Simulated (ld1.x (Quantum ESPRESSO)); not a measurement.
# Pt: generating and testing a PAW potential

Do these settings give a usable potential? It is generated, then checked for transferability, scattering, ghosts and hardness.

Program: ld1.x (Quantum ESPRESSO) 7.5. Reference atom: PBE, scalar-relativistic, spherical and spin-unpolarised. All values are calculated.

### Step 1. Settings

The settings as typed:

```
element                 : platinum (Pt, Z = 78)
type                    : PAW
frozen core             : [Kr] 4d10 4f14
valence charge          : 18
reference configuration : 5s2 5p6 5d8 6s0 6p0 (charge +2)
partial waves           : 5s (bound): rcut 1.20, rcutus 1.40 bohr; 6s (bound, empty): rcut 1.20, rcutus 1.40 bohr; 5p (bound): rcut 1.60, rcutus 1.70 bohr; 6p (bound, empty): rcut 1.60, rcutus 1.70 bohr; 5d (bound): rcut 1.45, rcutus 1.95 bohr; 5d channel at 2.7 Ry: rcut 1.45, rcutus 1.95 bohr
local potential         : all-electron potential smoothed inside 1.90 bohr (lloc = -1)
core correction         : Bessel-smoothed model core inside 0.90 bohr
augmentation charge     : PSQ, radius 1.35 bohr
```

The outer shells as boxes (Hund's rule for the drawing; the calculation is spin-unpolarised):

```
[Kr] core
4d [↑↓][↑↓][↑↓][↑↓][↑↓]
4f [↑↓][↑↓][↑↓][↑↓][↑↓][↑↓][↑↓]
5s [↑↓]
5p [↑↓][↑↓][↑↓]
5d [↑↓][↑↓][↑↓][↑ ][↑ ]
6s [  ]
6p [  ][  ][  ]
```

An earlier all-electron run gives the scale for the radii.

All-electron outer shells of the reference configuration (PBE, scalar-relativistic, ld1.x):

```
shell  level (eV)  outermost node (bohr)  outermost maximum (bohr)
   5s     -122.77                   0.49                      0.87
   4f      -91.10                      –                      0.38
   5p      -76.84                   0.53                      0.98
   5d      -25.88                   0.57                      1.24
   6s      -22.13                   1.13                      2.18
   6p      -14.35                   1.33                      2.77
   5f       -4.12                   0.72                      5.44
```

### Step 2. Generation

Pt.in

```
 &input
   title='Pt', zed=78., rel=1, dft='PBE', iswitch=3,
   config='[Xe] 4f14 5d8 6s0 6p0',
   nld=3, rlderiv=2.15, eminld=-11.0, emaxld=5.0, deld=0.04
 /
 &inputp
   pseudotype=3, lpaw=.true., tm=.true., lloc=-1, rcloc=1.90,
   nlcc=.true., new_core_ps=.true., rcore=0.90,
   which_augfun='PSQ', rmatch_augfun=1.35,
   file_pseudopw='Pt.UPF', file_wfcaegen='ae.wfc', file_wfcncgen='nc.wfc', file_beta='beta', file_chi='chi', file_wfcusgen='us.wfc'
 /
6
5S  1  0   2.00   0.00  1.20  1.40  0.0
6S  2  0   0.00   0.00  1.20  1.40  0.0
5P  2  1   6.00   0.00  1.60  1.70  0.0
6P  3  1   0.00   0.00  1.60  1.70  0.0
5D  3  2   8.00   0.00  1.45  1.95  0.0
5D  3  2   0.00   2.70  1.45  1.95  0.0
 &test
   configts(1)='5s2 5p6 5d8 6s0 6p0'
 /
```

Launch:

```bash
ld1.x < Pt.in > Pt.out
```

The output, Pt.out (without the banner and most projector matrices):

```text
     Program LD1 v.7.5
     --------------------------- All-electron run ----------------------------

     Pt
     scalar relativistic calculation

     atomic number is 78.00
     dft =PBE   lsd =0 sic =0 latt =0  beta=0.20 tr2=1.0E-14
     Exchange-correlation= PBE
                           (   1   4   3   4   0   0   0)
     mesh =1277 r(mesh) =  98.81913 a.u. xmin = -7.00 dx = 0.01250
     1 Ry =  13.60569312 eV, c = 137.03599908

     n l     nl                  e(Ry)          e(Ha)          e(eV)
     1 0     1S 1( 2.00)     -5766.7283     -2883.3641    -78460.3351
     2 0     2S 1( 2.00)     -1014.3175      -507.1587    -13800.4924
     2 1     2P 1( 6.00)      -879.1244      -439.5622    -11961.0972
     3 0     3S 1( 2.00)      -239.4386      -119.7193     -3257.7285
     3 1     3P 1( 6.00)      -200.0764      -100.0382     -2722.1778
     4 0     4S 1( 2.00)       -52.6659       -26.3329      -716.5554
     4 1     4P 1( 6.00)       -39.7601       -19.8801      -540.9643
     3 2     3D 1(10.00)      -157.4341       -78.7171     -2142.0001
     5 0     5S 1( 2.00)        -9.0232        -4.5116      -122.7664
     5 1     5P 1( 6.00)        -5.6479        -2.8240       -76.8438
     4 2     4D 1(10.00)       -24.0973       -12.0487      -327.8607
     4 3     4F 1(14.00)        -6.6955        -3.3478       -91.0973
     5 2     5D 1( 8.00)        -1.9020        -0.9510       -25.8777
     6 0     6S 1( 0.00)        -1.6268        -0.8134       -22.1336
     6 1     6P 1( 0.00)        -1.0547        -0.5273       -14.3496

     final scf error:  7.2E-15 reached in  29 iterations

     Etot =  -36824.897554 Ry,  -18412.448777 Ha, -501028.255409 eV

     Ekin =   41081.263181 Ry,   20540.631591 Ha,  558939.059948 eV
     Encl =  -91405.945529 Ry,  -45702.972765 Ha,-1243641.244490 eV
     Eh   =   14206.916116 Ry,    7103.458058 Ha,  193294.940896 eV
     Exc  =    -707.131322 Ry,    -353.565661 Ha,   -9621.011762 eV

     normalization and overlap integrals

     s(1S/1S) =  1.000000  <r> =   0.0171  <r2> =    0.0004  r(max) =   0.0106
     s(2S/2S) =  1.000000  <r> =   0.0723  <r2> =    0.0062  r(max) =   0.0612
     s(2P/2P) =  1.000000  <r> =   0.0652  <r2> =    0.0052  r(max) =   0.0507
     s(3S/3S) =  1.000000  <r> =   0.1871  <r2> =    0.0400  r(max) =   0.1726
     s(3P/3P) =  1.000000  <r> =   0.1882  <r2> =    0.0411  r(max) =   0.1726
     s(4S/4S) =  1.000000  <r> =   0.4150  <r2> =    0.1944  r(max) =   0.3890
     s(4P/4P) =  1.000000  <r> =   0.4419  <r2> =    0.2219  r(max) =   0.4089
     s(3D/3D) =  1.000000  <r> =   0.1704  <r2> =    0.0340  r(max) =   0.1396
     s(5S/5S) =  1.000000  <r> =   0.9514  <r2> =    1.0157  r(max) =   0.8657
     s(5P/5P) =  1.000000  <r> =   1.0998  <r2> =    1.3677  r(max) =   0.9810
     s(4D/4D) =  1.000000  <r> =   0.4682  <r2> =    0.2534  r(max) =   0.4193
     s(4F/4F) =  1.000000  <r> =   0.5160  <r2> =    0.3244  r(max) =   0.3842
     s(5D/5D) =  1.000000  <r> =   1.5566  <r2> =    2.8380  r(max) =   1.2439
     s(6S/6S) =  1.000000  <r> =   2.4936  <r2> =    6.9789  r(max) =   2.1832
     s(6P/6P) =  1.000000  <r> =   3.1690  <r2> =   11.2812  r(max) =   2.7685

     ------------------------ End of All-electron run ------------------------

     --------------------- Generating PAW atomic setup --------------------

      Generating local potential from pseudized AE potential:
      Matching radius rcloc =   1.9000

      Local pseudo, rcloc= 1.903 Estimated cut-off energy=     6.55 Ry

      Computing core charge for nlcc:

       r > 0.91 : true rho core
      Core charge pseudized with two Bessel functions
      Integrated core pseudo-charge :  18.63
      Wfc-us  5S rcutus= 1.410  Estimated cut-off energy=    27.38 Ry
      Wfc-us  6S rcutus= 1.410  Estimated cut-off energy=    53.89 Ry
      Wfc-us  5P rcutus= 1.679  Estimated cut-off energy=    30.32 Ry
      Wfc-us  6P rcutus= 1.679  Estimated cut-off energy=    55.74 Ry
      Wfc-us  5D rcutus= 1.951  Estimated cut-off energy=    30.78 Ry
      Wfc-us  5D rcutus= 1.951  Estimated cut-off energy=    57.07 Ry

     Required augmentation: PSQ   radius:    1.350000
      Problem with multipole  4  1:  6  2 l3=  1     -0.0000262
      Problem with multipole  4  1:  6  2 l3=  3     -0.0000471

     Q pseudized with Bessel functions
     Expected ecutrho=     439.7754 due to l1=  1   l2=  2

     Estimated PAW energy = -914.211919 Ryd

     The PAW screened D coefficients
     6.05160     2.76715     0.00000     0.00000     0.00000     0.00000
     2.76715     1.04732     0.00000     0.00000     0.00000     0.00000
     0.00000     0.00000    -1.57123     0.30916     0.00000     0.00000
     0.00000     0.00000     0.30916    -0.12135     0.00000     0.00000
     0.00000     0.00000     0.00000     0.00000    -0.91137    -0.19639
     0.00000     0.00000     0.00000     0.00000    -0.19639    -2.92049

     The PAW descreened D coefficients (US)
    -4.85133    -2.09163     0.00000     0.00000     0.00000     0.00000
    -2.09163    -1.05898     0.00000     0.00000     0.00000     0.00000
     0.00000     0.00000    -0.94389    -1.65819     0.00000     0.00000
     0.00000     0.00000    -1.65819    -2.28787     0.00000     0.00000
     0.00000     0.00000     0.00000     0.00000     0.30387    -1.39694
     0.00000     0.00000     0.00000     0.00000    -1.39694    -7.26584

     ------------------- End of pseudopotential generation -------------------

     [... the all-electron block is printed once more ...]


     Computing logarithmic derivative in   2.14269
     Computing logarithmic derivative in   2.14269
     Computing the partial wave expansion
     R is outside the sphere for l=    0 j= 0.00
     R is outside the sphere for l=    0 j= 0.00
     R is outside the sphere for l=    1 j= 0.00
     R is outside the sphere for l=    1 j= 0.00
     R is outside the sphere for l=    2 j= 0.00
     R is outside the sphere for l=    2 j= 0.00

     ---------------------- Testing the pseudopotential ----------------------

     Pt
     scalar relativistic calculation

     atomic number is 78.00   valence charge is 18.00
     dft = SLA  PW   PBX  PBC   lsd =0 sic =0 latt =0  beta=0.20 tr2=1.0E-14
     mesh =1277 r(mesh) =  98.81913 xmin = -7.00 dx = 0.01250

     n l     nl             e AE (Ry)        e PS (Ry)    De AE-PS (Ry)
     1 0     5S   1( 2.00)       -9.02316       -9.02316        0.00000
     2 1     5P   1( 6.00)       -5.64791       -5.64792        0.00000
     3 2     5D   1( 8.00)       -1.90197       -1.90198        0.00001
     2 0     6S   1( 0.00)       -1.62679       -1.62680        0.00001
     3 1     6P   1( 0.00)       -1.05468       -1.05467       -0.00000

     eps = 9.6E-16  iter =  4

     Etot =  -36824.897554 Ry,  -18412.448777 Ha, -501028.255409 eV
     Etotps =  -914.211930 Ry,    -457.105965 Ha,  -12438.486964 eV

     Ekin =     409.612946 Ry,     204.806473 Ha,    5573.068037 eV
     Encl =    -794.672450 Ry,    -397.336225 Ha,  -10812.069493 eV
     Ehrt =     177.978891 Ry,      88.989446 Ha,    2421.526177 eV
     Ecxc =    -707.131316 Ry,    -353.565658 Ha,   -9621.011685 eV
     (Ecc =     -61.492865 Ry,     -30.746432 Ha,    -836.653046 eV)

     ---------------------- End of pseudopotential test ----------------------
```

Wall time 2.7 s (1 thread of Neoverse-V1, shared host). (Generation and the later configuration tests together.)

Partial waves on a coarse radial grid (AE all-electron, PS pseudo):

```tsv
r (bohr)	6s AE	6s PS	5d AE	5d PS
0.098	-0.0799	-0.1945	0.2779	0.0014
0.195	-0.0466	-0.3680	0.0057	0.0106
0.292	0.2162	-0.5063	-0.3519	0.0342
0.390	0.1786	-0.5986	-0.4032	0.0774
0.488	-0.0319	-0.6380	-0.2257	0.1415
0.585	-0.2316	-0.6254	0.0335	0.2243
0.682	-0.3465	-0.5678	0.2892	0.3221
0.780	-0.3676	-0.4732	0.5051	0.4293
0.878	-0.3136	-0.3535	0.6674	0.5369
0.975	-0.2117	-0.2208	0.7771	0.6355
1.072	-0.0845	-0.0828	0.8437	0.7190
1.170	0.0524	0.0551	0.8762	0.7824
1.268	0.1858	0.1868	0.8821	0.8215
1.365	0.3070	0.3071	0.8690	0.8360
1.463	0.4148	0.4148	0.8424	0.8287
1.560	0.5052	0.5052	0.8071	0.8038
1.658	0.5798	0.5798	0.7657	0.7663
1.755	0.6377	0.6377	0.7214	0.7223
1.852	0.6812	0.6812	0.6758	0.6760
1.950	0.7118	0.7118	0.6295	0.6295
2.047	0.7304	0.7304	0.5844	0.5844
2.145	0.7390	0.7390	0.5403	0.5403
2.242	0.7391	0.7391	0.4984	0.4984
2.340	0.7318	0.7318	0.4582	0.4582
2.438	0.7187	0.7187	0.4203	0.4203
2.535	0.7009	0.7009	0.3851	0.3851
```

(Part 1 of 2 ends here.)
